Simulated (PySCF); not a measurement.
**[Sc3Te]+: singlet, from a trigonal planar start**

Aim: relax [Sc3Te]+ as a singlet from a hand-made trigonal planar geometry, check by its vibrations whether the end is a minimum, and collect its spectrum and constants.

Method: B3LYP, basis Te def2-SVP with ECP28, Sc def2-SVP, scalar-relativistic core potentials, no spin–orbit coupling, density fitting; program: PySCF 2.14.0.

## 1. Starting geometry

4 atoms, charge 1, spin multiplicity 1.

Bond lengths: Te1–Sc2 2.783 Å, Te1–Sc3 2.783 Å, Te1–Sc4 2.783 Å. Angles: Sc2–Te1–Sc3 120.0°, Sc2–Te1–Sc4 120.0°, Sc3–Te1–Sc4 120.0°.

Coordinates in bohr (charge 1 multiplicity 1):
```
Te    0.0000    0.0000    0.0000
Sc    5.2595    0.0000    0.0000
Sc   -2.6297    4.5548    0.0000
Sc   -2.6297   -4.5548    0.0000
```

## 2. Relaxing the singlet from the trigonal planar start

One driver script runs all steps and calls PySCF; scf.py shows how it sets up the SCF of each step. The optimiser is the driver's own. Before each start the driver seeks the lowest SCF state from one or more starting densities and follows internal instabilities, so scf.py alone need not reach the same state.

The program finds D3h symmetry in the start, which this walk keeps.

Contents of scf.py:

```python
from pyscf import gto, scf, dft
mol = gto.M(atom='''
Te     0.000000    -0.000000     0.000000
Sc     2.783187     0.000011    -0.000000
Sc    -1.391603     2.410305    -0.000000
Sc    -1.391584    -2.410316     0.000000''',
    basis={'Te': 'def2-SVP', 'Sc': 'def2-SVP'},
    ecp={'Te': 'def2-SVP'},
    charge=1, spin=0)
mf = dft.RKS(mol, xc='B3LYP')
mf.grids.atom_grid = (50, 194)
aux = {'Te': 'def2-universal-JKFIT', 'Sc': 'def2-universal-JKFIT'}
mf = mf.density_fit(auxbasis=aux)
mf.kernel()
```

Energy and gradient, step by step:

```tsv
step	energy (Eh)	change (kJ/mol)	largest symmetric gradient (Eh/bohr)
0	-2549.631649	0.00	0.00202
1	-2549.631696	-0.12	0.00151
2	-2549.631753	-0.27	0.00005
```

The walk ran for 31 s (2 threads, shared host).

Positions (Å) and forces (eV/Å) along the way:

```
step 0
Te   0.000   0.000   0.000  -0.009   0.000   0.000
Sc   2.783   0.000   0.000  -0.102   0.000   0.000
Sc  -1.392   2.410   0.000   0.055  -0.089   0.000
Sc  -1.392  -2.410   0.000   0.055   0.089   0.000
step 1
Te   0.000   0.000   0.000  -0.010   0.000   0.000
Sc   2.778   0.000   0.000  -0.075   0.000   0.000
Sc  -1.389   2.406   0.000   0.042  -0.066   0.000
Sc  -1.389  -2.406   0.000   0.042   0.066   0.000
step 2
Te   0.000   0.000   0.000  -0.011   0.000   0.000
Sc   2.765   0.000   0.000   0.006   0.000   0.000
Sc  -1.382   2.394   0.000   0.003   0.002   0.000
Sc  -1.382  -2.394   0.000   0.003  -0.002   0.000
```

After 2 steps and 0.3 kJ/mol it ends at D3h: Te–Sc 2.765 Å (×3); Sc–Te–Sc 120.0° (×3).

## 3. Vibrations and properties at this point

The point is checked on the finer grid, and tightened if its gradient asks for it. The Hessian and the dipole derivatives come from central differences of analytic gradients, with steps of 0.01 bohr.

scf.py: that of step 2 with these lines changed.

```diff
@@ -3,4 +3,4 @@
-Te     0.000000    -0.000000     0.000000
-Sc     2.783187     0.000011    -0.000000
-Sc    -1.391603     2.410305    -0.000000
-Sc    -1.391584    -2.410316     0.000000''',
+Te     0.000000    -0.000000    -0.000000
+Sc     2.764966     0.000011    -0.000000
+Sc    -1.382492     2.394525     0.000000
+Sc    -1.382473    -2.394536     0.000000''',
@@ -11 +11 @@
-mf.grids.atom_grid = (50, 194)
+mf.grids.atom_grid = (75, 302)
```

The driver hands on the density of the step before, so the log starts near convergence.

SCF at the final geometry:

```text
init E= -2549.63157705776
  HOMO = -0.285197468099737  LUMO = -0.218269727448585  gap/eV = 1.82120
cycle= 1 E= -2549.63157705786  delta_E= -9.69e-11  |g|= 1.33e-05  |ddm|= 7.26e-05
  HOMO = -0.28519721108607  LUMO = -0.218271453615818  gap/eV = 1.82114
cycle= 2 E= -2549.6315770575  delta_E= 3.57e-10  |g|= 3.28e-05  |ddm|= 0.000118
  HOMO = -0.285198323363225  LUMO = -0.218270147693712  gap/eV = 1.82121
cycle= 3 E= -2549.63157705811  delta_E= -6.04e-10  |g|= 3.37e-06  |ddm|= 7.47e-05
  HOMO = -0.285198080243104  LUMO = -0.218269707778203  gap/eV = 1.82121
cycle= 4 E= -2549.63157705826  delta_E= -1.5e-10  |g|= 3.13e-06  |ddm|= 6.65e-05
  HOMO = -0.285198031874882  LUMO = -0.218269632756442  gap/eV = 1.82121
cycle= 5 E= -2549.63157705863  delta_E= -3.68e-10  |g|= 1.41e-06  |ddm|= 0.000362
  HOMO = -0.28519791198818  LUMO = -0.218269547351472  gap/eV = 1.82121
cycle= 6 E= -2549.63157705863  delta_E= -6.37e-12  |g|= 3.27e-07  |ddm|= 2.1e-05
  HOMO = -0.285197877457337  LUMO = -0.218269506067291  gap/eV = 1.82121
Extra cycle  E= -2549.63157705864  delta_E= -4.09e-12  |g|= 2.46e-07  |ddm|= 2.97e-06
converged SCF energy = -2549.63157705864
```

The whole step took 1.8 min.

Geometry: D3h; Te–Sc 2.765 Å (×3); Sc–Te–Sc 120.0° (×3).

Harmonic modes (main isotopes):

```tsv
symmetry	ω (cm⁻¹)	IR (km/mol)
a2''	31i	10.5
e'	12	3.5
a1'	189	0.0
e'	214	103
```

1 mode is imaginary, the largest at 31i cm⁻¹: a saddle point, not a minimum.

Constants and moments:

```yaml
Dipole_moment_about_the_centre_of_mass: 0.00 D
Highest_occupied_level: -7.76 eV
Lowest_empty_level: -5.94 eV
Rotational_constants: 0.0327, 0.0327, 0.01635 cm⁻¹
Zero-point_energy_real_modes: 3.8 kJ/mol
Principal_polarisabilities: 174.4, 277.0, 277.0 bohr³
Principal_traceless_quadrupole_moments_about_the_centre_of_mass: -41.79, 20.89, 20.90 D Å
```

Populations by atom (charges in e):

```json
{"atom": "Te1", "Mulliken": "-0.16", "Löwdin": "0.15", "polar tensor": "-0.95", "Mayer order to Te1": "–"}
{"atom": "Sc2,3,4", "Mulliken": "0.39", "Löwdin": "0.28", "polar tensor": "0.65", "Mayer order to Te1": "0.89"}
```

Outer orbital energies (eV). occupied: -39.17, -19.96, -11.42, -11.42, -10.15, -8.03, -7.76, -7.76; empty: -5.94, -5.94, -5.93, -5.91.

Mulliken populations on Te1 (outside its core potential): s 3.75, p 10.39, d 10.02.

## 4. Leaving the saddle point

The start is the last point, displaced along its most imaginary mode.

The program finds C3v symmetry in the start, which this walk keeps. Threshold on the gradient: 0.0003 Eh/bohr, with a further test on the energy change.

scf.py: that of step 3 with these lines changed.

```diff
@@ -3,4 +3,4 @@
-Te     0.000000    -0.000000    -0.000000
-Sc     2.764966     0.000011    -0.000000
-Sc    -1.382492     2.394525     0.000000
-Sc    -1.382473    -2.394536     0.000000''',
+Te     0.000000     0.000000     0.250000
+Sc     2.764966     0.000011    -0.240803
+Sc    -1.382492     2.394525    -0.240803
+Sc    -1.382473    -2.394536    -0.240803''',
@@ -11 +11 @@
-mf.grids.atom_grid = (75, 302)
+mf.grids.atom_grid = (50, 194)
```

The optimiser's trace:

```tsv
step	energy (Eh)	change (kJ/mol)	largest symmetric gradient (Eh/bohr)
0	-2549.632538	0.00	0.00444
1	-2549.633054	-1.35	0.00387
2	-2549.635652	-8.17	0.00410
3	-2549.637840	-13.92	0.00821
4	-2549.641976	-24.78	0.01143
5	-2549.650935	-48.30	0.02104
6	-2549.676582	-115.64	0.03463
7	-2549.711394	-207.04	0.02972
```

The walk took 1.7 min.

It was stopped by the time limit after 7 steps, so the last geometry (Sc–Sc 3.253 Å (×3), Te–Sc 2.947 Å (×3)) is no stationary point.

## 5. Summary of results

| quantity | value |
| --- | --- |
| relaxations | 2 |
| converged | 1 |
| saddle points found | 1 |
| minima found | 0 |

In words: No minimum was confirmed: the time limit cut the work short. The D3h point found is a saddle, so the minimum has another shape. Nothing here is shown to be an equilibrium property yet.
